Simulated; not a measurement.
# BW: which structure is lowest, part 3 of 4

Which of 2 starting structures gives the lowest energy for BW? Each is relaxed alike.

DFT PBE, scalar-relativistic, plane waves, PAW.

## (7) Coarse relaxation (candidate B)

The input, input.yaml:

```yaml
crystal:
  lattice:
    - [2.5310278017, 0.0, 0.0]
    - [0.0, 2.5310278017, 0.0]
    - [0.0, 0.0, 3.3174542973]
  atoms:
    - { symbol: B, position: [0.5, 0.5, 0.5] }
    - { symbol: W, position: [0.0, 0.0, 0.0] }
basis:
  ecutwfc: 420
kpoints:
  mp_grid: { grid: [6, 6, 6] }
hamiltonian:
  xc: pbe
scf:
  occupations: { method: gaussian, width: 0.1 }
  lower_state_search: "off"
output:
  forces: true
  stress: true
  eigenvalues: true
relax:
  adjacent_minimum: "off"
  f_tol: 0.04
  max_steps: 70
  cell: { stress_tol: 0.4 }
```

The run is started by

```sh
> dft run input.yaml --threads 1 --pin off --max-ram 2560MiB --backend cpu --events-out ev --progress --plain --runs-dir out
```

Log:

```text
Warning: RAYON_NUM_THREADS=1 ignored (pool sized by the plan → 1); use --threads N
Engine: dft, aarch64-unknown-linux-gnu
Pseudopotentials: kind: paw
Pseudopotential: B, paw, valence charge 3, recommended cutoff 420 eV (normal), B.paw
Pseudopotential: W, paw, valence charge 14, recommended cutoff 420 eV (normal), W.paw
Functional definition: PBE
  parameter kappa = 0.804
  parameter beta = 0.06672455060314922
  exchange = pbe_x(kappa = kappa, mu = beta*pi^2/3)
  correlation = pbe_c(beta = beta)
Crystal: 2 atoms, lattice volume = 21.252 Å³
Basis set: ecut = 420 eV, 403 PW (Γ), exchange–correlation on 36×36×48 points (8 copies of the dense FFT grid, shifted against one another)
Bands: 13, of which v1, the nominal top of the filled ones, is band 9 counted from 1 (8 counted from 0)
Symmetry: 16 space group operations
Space group: P4/mmm (ITA 123), of the structure as read, at distance tolerance 2.8e-5 Å
k-points: 40 of 216
Non-local potential: B, projectors of the file, l = 0: 2, l = 1: 2, l = 2: 1
Non-local potential: W, projectors of the file, l = 0: 3, l = 1: 2, l = 2: 2, l = 3: 1
PAW form: soft (Blöchl's): semilocal exchange-correlation on the pseudo side does not see the compensation charge
PAW one-centre angular grid: B, 110 points (default); XC on 64 Gauss nodes
PAW one-centre angular grid: W, 590 points (default); XC on 64 Gauss nodes
Initial density: superposition of atomic densities (neutral atoms: chi_scale 0, normalization atom), corrected by the library's trained network
Initial wavefunctions: pseudopotential atomic-orbital guess
Functional: x = pbe(κ = 0.804, μ = 0.2195149727645171), c = pbe(β = 0.06672455060314922)
SCF iter   1: F=—  HF=-10539.273157 eV  |F-HF|=—  |Δ(HF+E_count)|=         —  Δρ=1.28e-2  dr2=5.79e-2  ethr=1.77e-3  ⟨swp⟩=5.0  Hψ=2564  notcnv=0
preconditioner: auto → none  [metal: Δε(μ)=0.051 eV  Ē_g=9.177 eV  σ=0.100 eV  W_gap=0.28  n_scr=6 (ndim 8)  ℏωp=24.2 eV  f_vac=0.000  D(μ)=1.30/eV (n_scr^D=14)  sad-step TF]
SCF iter   2: F=—  HF=-10539.267535 eV  |F-HF|=—  |Δ(HF+E_count)|=   5.62e-3  Δρ=9.21e-3  dr2=3.25e-2  ethr=3.41e-4  ⟨swp⟩=1.0  Hψ=840  notcnv=0
SCF iter   3: F=—  HF=-10539.260269 eV  |F-HF|=—  |Δ(HF+E_count)|=   7.27e-3  Δρ=7.84e-4  dr2=1.02e-4  ethr=1.91e-4  ⟨swp⟩=2.0  Hψ=619  notcnv=0  defer=1
SCF iter   4: F=—  HF=-10539.260249 eV  |F-HF|=—  |Δ(HF+E_count)|=   1.94e-5  Δρ=1.48e-4  dr2=2.38e-6  ethr=6.00e-7  ⟨swp⟩=2.2  Hψ=683  notcnv=0  defer=1
SCF iter   5: F=—  HF=-10539.260232 eV  |F-HF|=—  |Δ(HF+E_count)|=   1.70e-5  Δρ=2.04e-5  dr2=1.13e-7  ethr=1.40e-8  ⟨swp⟩=2.4  Hψ=800  notcnv=0  defer=1
SCF iter   6: F=-10539.260232 eV  HF=-10539.260232 eV  |F-HF|=1.97e-9  |Δ(HF+E_count)|=   1.04e-8  Δρ=3.87e-6  dr2=3.42e-9  ethr=5.88e-10  ⟨swp⟩=6.2  Hψ=2227  notcnv=0
SCF 1 converged in 6 iterations: F = -10539.260232 eV  dr2 = 3.42e-9
relax step   1: F+E_penalty+E_count = -10539.26023245 eV  Δ(F+E_penalty+E_count) = +0.000e0 eV  max|allowed force component| = 8.751e-31 eV/Å  Δτ_max = 0.0000 Å  P = +19.590 GPa  Ω = 21.252 Å³  (6 SCF iters, dr2 threshold 1.00e-7 eV, accepted)
Crystal: 2 atoms, lattice volume = 22.391 Å³
Basis set: ecut = 420 eV, 439 PW (Γ), exchange–correlation on 36×36×48 points (8 copies of the dense FFT grid, shifted against one another)
Initial density: handed on by an earlier stage of this run
Initial wavefunctions: those handed on with the density
iter 1 solved again at ethr=1.56e-4 eV; its pass at ethr=3.10e-3 eV (dr2=2.66e-2 eV) is discarded
SCF iter   1: F=—  HF=-10539.719062 eV  |F-HF|=—  |Δ(HF+E_count)|=         —  Δρ=1.01e-2  dr2=2.66e-2  ethr=1.56e-4  ⟨swp⟩=1.0  Hψ=3723  notcnv=0
preconditioner: auto → none  [metal: Δε(μ)=0.032 eV  Ē_g=8.745 eV  σ=0.100 eV  W_gap=0.18  n_scr=6 (ndim 8)  ℏωp=23.5 eV  f_vac=0.000  D(μ)=1.76/eV (n_scr^D=18)]
SCF iter   2: F=—  HF=-10539.711806 eV  |F-HF|=—  |Δ(HF+E_count)|=   7.26e-3  Δρ=4.10e-3  dr2=1.56e-3  ethr=1.56e-4  ⟨swp⟩=2.4  Hψ=700  notcnv=0
SCF iter   3: F=—  HF=-10539.711889 eV  |F-HF|=—  |Δ(HF+E_count)|=   8.24e-5  Δρ=1.62e-3  dr2=2.19e-4  ethr=9.15e-6  ⟨swp⟩=1.0  Hψ=521  notcnv=0
SCF iter   4: F=—  HF=-10539.711921 eV  |F-HF|=—  |Δ(HF+E_count)|=   3.20e-5  Δρ=5.86e-5  dr2=2.78e-7  ethr=1.29e-6  ⟨swp⟩=1.0  Hψ=521  notcnv=0
SCF iter   5: F=—  HF=-10539.711911 eV  |F-HF|=—  |Δ(HF+E_count)|=   1.02e-5  Δρ=1.46e-5  dr2=2.06e-8  ethr=1.63e-9  ⟨swp⟩=2.6  Hψ=908  notcnv=0
SCF iter   6: F=-10539.711911 eV  HF=-10539.711911 eV  |F-HF|=1.02e-10  |Δ(HF+E_count)|=   2.15e-9  Δρ=9.07e-7  dr2=1.60e-10  ethr=1.21e-10  ⟨swp⟩=2.3  Hψ=1708  notcnv=0
the search or the solves at the SCF's close seem to have found levels that the self-consistency loop had missed (the run counts 1). By its estimate they hold under 1e-12 electrons; where the run keeps them, the occupations were computed again with them
SCF 2 converged in 6 iterations: F = -10539.711911 eV  dr2 = 1.60e-10
relax step   2: F+E_penalty+E_count = -10539.71191065 eV  Δ(F+E_penalty+E_count) = -4.517e-1 eV  max|allowed force component| = 9.861e-32 eV/Å  Δτ_max = 0.0000 Å  P = -2.761 GPa  Ω = 22.391 Å³  energy of the carried Pulay correction = -1.023e-3 eV  (6 SCF iters, dr2 threshold 2.00e-7 eV, accepted)
Crystal: 2 atoms, lattice volume = 22.187 Å³
iter 1 solved again at ethr=1.15e-4 eV; its pass at ethr=3.10e-3 eV (dr2=1.95e-2 eV) is discarded
SCF iter   1: F=—  HF=-10539.944710 eV  |F-HF|=—  |Δ(HF+E_count)|=         —  Δρ=8.30e-3  dr2=1.96e-2  ethr=1.15e-4  ⟨swp⟩=1.0  Hψ=3386  notcnv=0
preconditioner: auto → none  [metal: Δε(μ)=0.146 eV  Ē_g=8.864 eV  σ=0.100 eV  W_gap=0.48  n_scr=6 (ndim 8)  ℏωp=23.6 eV  f_vac=0.000  D(μ)=1.10/eV (n_scr^D=6)]
SCF iter   2: F=—  HF=-10539.940338 eV  |F-HF|=—  |Δ(HF+E_count)|=   4.37e-3  Δρ=3.41e-3  dr2=2.15e-3  ethr=1.15e-4  ⟨swp⟩=1.2  Hψ=537  notcnv=0
SCF iter   3: F=—  HF=-10539.939998 eV  |F-HF|=—  |Δ(HF+E_count)|=   3.40e-4  Δρ=7.71e-4  dr2=6.44e-5  ethr=1.27e-5  ⟨swp⟩=1.2  Hψ=535  notcnv=0
SCF iter   4: F=—  HF=-10539.940012 eV  |F-HF|=—  |Δ(HF+E_count)|=   1.44e-5  Δρ=1.12e-4  dr2=1.35e-6  ethr=3.79e-7  ⟨swp⟩=2.1  Hψ=624  notcnv=0
iter 5 did not close the SCF: its close was put off for the readings that it lacked (scf_convergence_deferred on its scf_iter line)
SCF iter   5: F=-10539.940013 eV  HF=-10539.940013 eV  |F-HF|=1.41e-9  |Δ(HF+E_count)|=   2.43e-7  Δρ=9.59e-6  dr2=9.10e-9  ethr=7.93e-9  ⟨swp⟩=2.2  Hψ=689  notcnv=0
SCF iter   6: F=-10539.940013 eV  HF=-10539.940013 eV  |F-HF|=8.37e-11  |Δ(HF+E_count)|=   2.68e-9  Δρ=1.05e-6  dr2=1.43e-10  ethr=5.36e-11  ⟨swp⟩=1.9  Hψ=1669  notcnv=0
SCF 3 converged in 6 iterations: F = -10539.940013 eV  dr2 = 1.43e-10
relax step   3: F+E_penalty+E_count = -10539.94001265 eV  Δ(F+E_penalty+E_count) = -2.281e-1 eV  max|allowed force component| = 5.916e-31 eV/Å  Δτ_max = 0.0000 Å  P = -3.332 GPa  Ω = 22.187 Å³  energy of the carried Pulay correction = -8.453e-4 eV  (6 SCF iters, dr2 threshold 2.00e-7 eV, accepted)
Crystal: 2 atoms, lattice volume = 21.866 Å³
Basis set: ecut = 420 eV, 437 PW (Γ), exchange–correlation on 36×36×48 points (8 copies of the dense FFT grid, shifted against one another)
iter 1 solved again at ethr=9.20e-5 eV; its pass at ethr=3.10e-3 eV (dr2=1.56e-2 eV) is discarded
SCF iter   1: F=—  HF=-10540.045564 eV  |F-HF|=—  |Δ(HF+E_count)|=         —  Δρ=8.99e-3  dr2=1.61e-2  ethr=9.20e-5  ⟨swp⟩=1.0  Hψ=3432  notcnv=0
preconditioner: auto → none  [metal: Δε(μ)=0.105 eV  Ē_g=9.008 eV  σ=0.100 eV  W_gap=0.49  n_scr=6 (ndim 8)  ℏωp=23.8 eV  f_vac=0.000  D(μ)=1.52/eV (n_scr^D=18)]
SCF iter   2: F=—  HF=-10540.040555 eV  |F-HF|=—  |Δ(HF+E_count)|=   5.01e-3  Δρ=3.36e-3  dr2=1.27e-3  ethr=9.20e-5  ⟨swp⟩=2.3  Hψ=742  notcnv=0
SCF iter   3: F=—  HF=-10540.040435 eV  |F-HF|=—  |Δ(HF+E_count)|=   1.20e-4  Δρ=1.05e-3  dr2=1.05e-4  ethr=7.49e-6  ⟨swp⟩=1.1  Hψ=528  notcnv=0
SCF iter   4: F=—  HF=-10540.040487 eV  |F-HF|=—  |Δ(HF+E_count)|=   5.22e-5  Δρ=5.31e-5  dr2=2.43e-7  ethr=6.17e-7  ⟨swp⟩=1.2  Hψ=543  notcnv=0
iter 5 did not close the SCF: its close was put off for the readings that it lacked (scf_convergence_deferred on its scf_iter line)
SCF iter   5: F=-10540.040487 eV  HF=-10540.040487 eV  |F-HF|=3.25e-9  |Δ(HF+E_count)|=   2.58e-7  Δρ=7.12e-6  dr2=6.75e-9  ethr=1.43e-9  ⟨swp⟩=2.6  Hψ=849  notcnv=0
SCF iter   6: F=-10540.040487 eV  HF=-10540.040487 eV  |F-HF|=1.82e-11  |Δ(HF+E_count)|=  5.04e-10  Δρ=1.04e-6  dr2=5.29e-11  ethr=3.97e-11  ⟨swp⟩=1.9  Hψ=1549  notcnv=0
SCF 4 converged in 6 iterations: F = -10540.040487 eV  dr2 = 5.29e-11
relax step   4: F+E_penalty+E_count = -10540.04048705 eV  Δ(F+E_penalty+E_count) = -1.005e-1 eV  max|allowed force component| = 4.733e-30 eV/Å  Δτ_max = 0.0000 Å  P = -0.123 GPa  Ω = 21.866 Å³  energy of the carried Pulay correction = -5.616e-4 eV  (6 SCF iters, dr2 threshold 2.00e-7 eV, accepted)
Crystal: 2 atoms, lattice volume = 21.751 Å³
iter 1 solved again at ethr=2.08e-5 eV; its pass at ethr=3.10e-3 eV (dr2=3.53e-3 eV) is discarded
SCF iter   1: F=—  HF=-10540.052437 eV  |F-HF|=—  |Δ(HF+E_count)|=         —  Δρ=4.08e-3  dr2=3.72e-3  ethr=2.08e-5  ⟨swp⟩=1.0  Hψ=3285  notcnv=0
preconditioner: auto → none  [insulator: Δε(μ)=0.151 eV  Ē_g=9.054 eV  σ=0.100 eV  W_gap=0.68  n_scr=6 (ndim 8)  ℏωp=23.9 eV  f_vac=0.000  D(μ)=0.96/eV (n_scr^D=6)  ε∞_Penn≈8.0]
SCF iter   2: F=—  HF=-10540.051098 eV  |F-HF|=—  |Δ(HF+E_count)|=   1.34e-3  Δρ=1.24e-3  dr2=1.66e-4  ethr=2.08e-5  ⟨swp⟩=2.5  Hψ=769  notcnv=0
SCF iter   3: F=—  HF=-10540.051156 eV  |F-HF|=—  |Δ(HF+E_count)|=   5.87e-5  Δρ=4.15e-4  dr2=1.40e-5  ethr=9.77e-7  ⟨swp⟩=2.1  Hψ=705  notcnv=0
iter 4 did not close the SCF: its close was put off for the readings that it lacked (scf_convergence_deferred on its scf_iter line)
SCF iter   4: F=-10540.051160 eV  HF=-10540.051160 eV  |F-HF|=4.47e-9  |Δ(HF+E_count)|=   3.44e-6  Δρ=1.15e-5  dr2=1.26e-8  ethr=8.23e-8  ⟨swp⟩=1.0  Hψ=520  notcnv=0
iter 5 did not close the SCF: its close was put off for the readings that it lacked (scf_convergence_deferred on its scf_iter line)
SCF iter   5: F=-10540.051160 eV  HF=-10540.051160 eV  |F-HF|=1.33e-10  |Δ(HF+E_count)|=  9.99e-10  Δρ=1.95e-6  dr2=4.08e-10  ethr=7.39e-11  ⟨swp⟩=2.4  Hψ=853  notcnv=0
SCF iter   6: F=-10540.051160 eV  HF=-10540.051160 eV  |F-HF|=3.64e-12  |Δ(HF+E_count)|=  2.55e-11  Δρ=2.57e-7  dr2=4.71e-12  ethr=2.40e-12  ⟨swp⟩=1.0  Hψ=1355  notcnv=0
SCF 5 converged in 6 iterations: F = -10540.051160 eV  dr2 = 4.71e-12
relax step   5: F+E_penalty+E_count = -10540.05115961 eV  Δ(F+E_penalty+E_count) = -1.067e-2 eV  max|allowed force component| = 5.670e-31 eV/Å  Δτ_max = 0.0000 Å  P = +1.424 GPa  Ω = 21.751 Å³  energy of the carried Pulay correction = -4.585e-4 eV  (6 SCF iters, dr2 threshold 2.00e-7 eV, accepted)
Crystal: 2 atoms, lattice volume = 21.830 Å³
iter 1 solved again at ethr=1.75e-6 eV; its pass at ethr=3.10e-3 eV (dr2=2.97e-4 eV) is discarded
SCF iter   1: F=—  HF=-10540.052055 eV  |F-HF|=—  |Δ(HF+E_count)|=         —  Δρ=1.26e-3  dr2=3.90e-4  ethr=1.75e-6  ⟨swp⟩=1.8  Hψ=3196  notcnv=0
preconditioner: auto → none  [insulator: Δε(μ)=0.144 eV  Ē_g=9.021 eV  σ=0.100 eV  W_gap=0.65  n_scr=6 (ndim 8)  ℏωp=23.8 eV  f_vac=0.000  D(μ)=0.96/eV (n_scr^D=6)  ε∞_Penn≈8.0]
SCF iter   2: F=—  HF=-10540.051917 eV  |F-HF|=—  |Δ(HF+E_count)|=   1.38e-4  Δρ=3.37e-4  dr2=1.90e-5  ethr=1.75e-6  ⟨swp⟩=2.2  Hψ=719  notcnv=0
SCF iter   3: F=—  HF=-10540.051972 eV  |F-HF|=—  |Δ(HF+E_count)|=   5.53e-5  Δρ=1.06e-4  dr2=1.46e-6  ethr=1.12e-7  ⟨swp⟩=2.1  Hψ=685  notcnv=0
iter 4 did not close the SCF: its close was put off for the readings that it lacked (scf_convergence_deferred on its scf_iter line)
SCF iter   4: F=-10540.051972 eV  HF=-10540.051972 eV  |F-HF|=2.22e-9  |Δ(HF+E_count)|=   1.29e-7  Δρ=8.68e-6  dr2=5.63e-9  ethr=8.58e-9  ⟨swp⟩=2.1  Hψ=627  notcnv=0
iter 5 did not close the SCF: its close was put off for the readings that it lacked (scf_convergence_deferred on its scf_iter line)
SCF iter   5: F=-10540.051972 eV  HF=-10540.051972 eV  |F-HF|=6.73e-11  |Δ(HF+E_count)|=   1.76e-9  Δρ=8.12e-7  dr2=8.28e-11  ethr=3.31e-11  ⟨swp⟩=2.6  Hψ=850  notcnv=0
SCF iter   6: F=-10540.051972 eV  HF=-10540.051972 eV  |F-HF|=1.82e-12  |Δ(HF+E_count)|=  3.82e-11  Δρ=1.66e-7  dr2=1.51e-12  ethr=1.00e-12  ⟨swp⟩=1.0  Hψ=1541  notcnv=0
SCF 6 converged in 6 iterations: F = -10540.051972 eV  dr2 = 1.51e-12
relax step   6: F+E_penalty+E_count = -10540.05197194 eV  Δ(F+E_penalty+E_count) = -8.123e-4 eV  max|allowed force component| = 1.775e-30 eV/Å  Δτ_max = 0.0000 Å  P = +0.304 GPa  Ω = 21.830 Å³  energy of the carried Pulay correction = -5.296e-4 eV  (6 SCF iters, dr2 threshold 2.00e-7 eV, accepted)
Crystal: 2 atoms, lattice volume = 21.854 Å³
iter 1 solved again at ethr=2.14e-7 eV; its pass at ethr=3.10e-3 eV (dr2=3.63e-5 eV) is discarded
SCF iter   1: F=—  HF=-10540.052411 eV  |F-HF|=—  |Δ(HF+E_count)|=         —  Δρ=5.76e-4  dr2=7.92e-5  ethr=2.14e-7  ⟨swp⟩=2.2  Hψ=3184  notcnv=0
eigensolver tolerance schedule calibrated: the retry pair's looser diagonalisation under-reported the residual by θ = 0.54 (0.13/decade); ethr = c·dr2/N_el runs at the constant in force after the calibration composes with the one it found (an armed cap, an earlier calibration), c = 5.9e-2
preconditioner: auto → none  [insulator: Δε(μ)=0.173 eV  Ē_g=9.011 eV  σ=0.100 eV  W_gap=0.76  n_scr=6 (ndim 8)  ℏωp=23.8 eV  f_vac=0.000  D(μ)=0.93/eV (n_scr^D=6)  ε∞_Penn≈8.0]
SCF iter   2: F=—  HF=-10540.052443 eV  |F-HF|=—  |Δ(HF+E_count)|=   3.16e-5  Δρ=1.45e-4  dr2=2.93e-6  ethr=2.14e-7  ⟨swp⟩=2.1  Hψ=784  notcnv=0
SCF iter   3: F=—  HF=-10540.052443 eV  |F-HF|=—  |Δ(HF+E_count)|=   2.40e-7  Δρ=4.70e-5  dr2=2.21e-7  ethr=1.02e-8  ⟨swp⟩=2.7  Hψ=815  notcnv=0
iter 4 did not close the SCF: its close was put off for the readings that it lacked (scf_convergence_deferred on its scf_iter line)
SCF iter   4: F=-10540.052443 eV  HF=-10540.052443 eV  |F-HF|=3.46e-10  |Δ(HF+E_count)|=   6.09e-8  Δρ=2.90e-6  dr2=5.78e-10  ethr=7.68e-10  ⟨swp⟩=2.1  Hψ=655  notcnv=0
iter 5 did not close the SCF: its close was put off for the readings that it lacked (scf_convergence_deferred on its scf_iter line)
SCF iter   5: F=-10540.052443 eV  HF=-10540.052443 eV  |F-HF|=7.28e-12  |Δ(HF+E_count)|=  3.93e-10  Δρ=1.54e-7  dr2=2.12e-12  ethr=2.01e-12  ⟨swp⟩=2.2  Hψ=796  notcnv=0
SCF iter   6: F=-10540.052443 eV  HF=-10540.052443 eV  |F-HF|=0.00e0  |Δ(HF+E_count)|=    0.00e0  Δρ=2.36e-8  dr2=3.85e-14  ethr=1.00e-12  ⟨swp⟩=1.0  Hψ=1200  notcnv=0
SCF 7 converged in 6 iterations: F = -10540.052443 eV  dr2 = 3.85e-14
relax step   7: F+E_penalty+E_count = -10540.05244264 eV  Δ(F+E_penalty+E_count) = -4.707e-4 eV  max|allowed force component| = 6.903e-31 eV/Å  Δτ_max = 0.0000 Å  P = -0.045 GPa  Ω = 21.854 Å³  energy of the carried Pulay correction = -5.508e-4 eV  (6 SCF iters, dr2 threshold 2.00e-7 eV, accepted)
Basis set: ecut = 420 eV, 437 PW (Γ), exchange–correlation on 40×40×40 points (8 copies of the dense FFT grid, shifted against one another)
Initial wavefunctions: pseudopotential atomic-orbital guess (no wavefunctions were taken with the density)
iter 1 solved again at ethr=6.07e-8 eV; its pass at ethr=3.10e-3 eV (dr2=1.03e-5 eV) is discarded
SCF iter   1: F=—  HF=-10540.057423 eV  |F-HF|=—  |Δ(HF+E_count)|=         —  Δρ=5.30e-4  dr2=6.40e-6  ethr=6.07e-8  ⟨swp⟩=3.0  Hψ=3978  notcnv=0
SCF iter   2: F=—  HF=-10540.057446 eV  |F-HF|=—  |Δ(HF+E_count)|=   2.33e-5  Δρ=2.68e-4  dr2=1.42e-6  ethr=3.76e-8  ⟨swp⟩=1.8  Hψ=641  notcnv=0
SCF iter   3: F=—  HF=-10540.057458 eV  |F-HF|=—  |Δ(HF+E_count)|=   1.17e-5  Δρ=1.45e-5  dr2=1.05e-8  ethr=8.34e-9  ⟨swp⟩=2.0  Hψ=683  notcnv=0
iter 4 did not close the SCF: its close was put off for the readings that it lacked (scf_convergence_deferred on its scf_iter line)
SCF iter   4: F=-10540.057458 eV  HF=-10540.057458 eV  |F-HF|=1.09e-11  |Δ(HF+E_count)|=   2.44e-8  Δρ=5.80e-7  dr2=4.25e-11  ethr=6.16e-11  ⟨swp⟩=2.2  Hψ=743  notcnv=0
iter 5 did not close the SCF: its close was put off for the readings that it lacked (scf_convergence_deferred on its scf_iter line)
SCF iter   5: F=-10540.057458 eV  HF=-10540.057458 eV  |F-HF|=3.64e-12  |Δ(HF+E_count)|=  3.46e-11  Δρ=1.44e-7  dr2=3.34e-12  ethr=1.00e-12  ⟨swp⟩=1.7  Hψ=621  notcnv=0
SCF iter   6: F=-10540.057458 eV  HF=-10540.057458 eV  |F-HF|=9.09e-12  |Δ(HF+E_count)|=  3.64e-12  Δρ=3.05e-8  dr2=3.08e-14  ethr=1.00e-12  ⟨swp⟩=1.9  Hψ=1298  notcnv=0
SCF 8 converged in 6 iterations: F = -10540.057458 eV  dr2 = 3.08e-14
relax step   8: F+E_penalty+E_count = -10540.05745816 eV  Δ(F+E_penalty+E_count) = -5.016e-3 eV  max|allowed force component| = 4.930e-31 eV/Å  Δτ_max = 0.0000 Å  P = +0.146 GPa  Ω = 21.854 Å³  stress off target by 1.91e-1 GPa  SCF on the basis re-selected at this cell (its energy is not comparable with the rows above)  (6 SCF iters)
basis re-selected at this cell: Δ(F+E_penalty+E_count) = -5.016e-3 eV, ΔP = +0.191 GPa vs the last step (what re-selecting the basis moved, of the pressure what is left beyond the Pulay correction that the steps carried, after the strain that the cell walked since its last selection, with what the two solves' SCF thresholds leave and, on support functions, any second-order correction that the steps lacked; it is no measure of the basis error at this ecutwfc). The dense FFT grid was sized anew with the basis: this SCF ran on 20×20×20 points, the steps before it on 18×18×24, so part of this shift can come from that change (see relax.cell in the input reference). This SCF's stress stands 1.91e-1 GPa from its target on what of the cell is left free (relax.cell.stress_tol is 4.00e-1 GPa) and its largest allowed force component is 4.93e-31 eV/Å (relax.f_tol is 4.00e-2 eV/Å): within both
SCF converged after 6 iterations
Free energy (F): -10540.057458 eV
Harris-Foulkes:  -10540.057458 eV  (|F-HF|=9.09e-12)
Internal energy: -10540.052818 eV  (E = F + TS)
E sigma→0 (E₀):  -10540.055138 eV
Entropy (-TS):   -0.004641 eV (-2.320 meV/atom)
Fermi energy:    19.746243 eV
--- Per-component energies (eV) ---
  E_band       = -79.052008
  E_kinetic    = 499.271007
  E_local      = -694.085649  (includes V_loc(G=0)·N_el)
  E_nonlocal   = 12.261809
  E_hartree    = 254.360139
  E_xc         = -299.339619
  E_vxc        = -277.369820  (∫ρ·V_xc dr)
  E_paw        = -8641.183378  (= ΣΔE_a)
  E_vpaw       = -127.849568  (= ΣTr[D̂ρ^β])
  E_aug_tail   = -0.000067  (compensation charges beyond the density's cutoff)
  E_ewald      = -1671.337061
  E_smearing   = -0.004641  (= −TS)
  E_closure    = 0.000000  (closes the sum)
  Σ components = -10540.057458   (vs F -10540.057458, Δ=0.00e0)
--- Forces (eV/Å), atoms counted from 1 ---
  atom   1  B      0.00000000     0.00000000     0.00000000
  atom   2  W     -0.00000000    -0.00000000     0.00000000
  max |Σ_I F_I| component: 5.92e-31 eV/Å
--- Stress (GPa, compression-positive) ---
        0.191323       0.000000       0.000000
        0.000000       0.191323       0.000000
        0.000000       0.000000       0.055360
  P = ⅓ Tr σ = 0.1460 GPa (1.460 kbar)
--- Band table (eV; the first three rows and the last of 40) ---
  k-point 0: bands = ["-54.0755", "-18.0212", "-18.0202", "-18.0202", "7.3524", "15.6466", "15.6469", "22.4416", "22.4476", "22.4476", "23.0044", "23.0044", "23.0075"]
  k-point 1: bands = ["-54.0636", "-18.2284", "-18.0014", "-18.0014", "8.0075", "15.7333", "15.8846", "20.2926", "20.2926", "21.8943", "23.1198", "25.3453", "25.3453"]
  k-point 2: bands = ["-54.0396", "-18.6257", "-17.9635", "-17.9635", "9.7069", "14.5041", "16.4195", "18.5771", "18.5771", "23.1420", "23.3545", "27.7900", "27.7900"]
  k-point 39: bands = ["-53.9344", "-18.5958", "-18.5958", "-18.5949", "13.1132", "13.1142", "13.1142", "17.3909", "25.7671", "25.7711", "27.1122", "27.1149", "27.1149"]
--- Relaxed structure (7 steps of the walk, 7 accepted, 1 SCFs on fresh bases) ---
  F+E_penalty+E_count = -10540.05745816 eV   max|allowed force component| = 4.930e-31 eV/Å   (the final SCF, on the basis selected at the relaxed cell)
  cell:  # Å, volume = 21.8537 Å³
    - [2.7955652615001516, 9.239116529435834e-34, 0.0]
    - [9.239116529435834e-34, 2.7955652615001516, 0.0]
    - [0.0, 0.0, 2.796310277746603]
  atoms:
    - { symbol: B, position: [0.5, 0.5, 0.5] }
    - { symbol: W, position: [-2.7457314366099105e-35, 3.566850039439126e-35, 0.0] }
```

Wall time 8.6 s (1 thread of an Arm CPU, shared host); peak memory 0.28 GiB.

The steps of the relaxation:

| step | E - E(step 1) (eV/cell) | largest force component (eV/Å) | pressure (GPa) | volume (Å³) |
| --- | --- | --- | --- | --- |
| 1 | 0.0000 | 0.0000 | 19.59 | 21.25 |
| 2 | -0.4517 | 0.0000 | -2.76 | 22.39 |
| 3 | -0.6798 | 0.0000 | -3.33 | 22.19 |
| 4 | -0.7803 | 0.0000 | -0.12 | 21.87 |
| 5 | -0.7909 | 0.0000 | 1.42 | 21.75 |
| 6 | -0.7917 | 0.0000 | 0.30 | 21.83 |
| 7 | -0.7922 | 0.0000 | -0.04 | 21.85 |
| 8 | -0.7972 | 0.0000 | 0.15 | 21.85 |

Step 1 is the start. Step 8 repeats the geometry before it on a plane-wave basis chosen anew for that cell, so its energy need not be comparable with the rows above.

|  | before | after | change |
| --- | --- | --- | --- |
| a (Å) | 2.531 | 2.796 | +10.5 % |
| b (Å) | 2.531 | 2.796 | +10.5 % |
| c (Å) | 3.317 | 2.796 | -15.7 % |
| volume (Å³/atom) | 10.63 | 10.93 | +2.8 % |
| shortest distance (Å) | 2.440 | 2.421 | -0.8 % |
| space group (0.01 Å) | P4/mmm | Pm-3m | changed |

(Continued in part 4 of 4.)
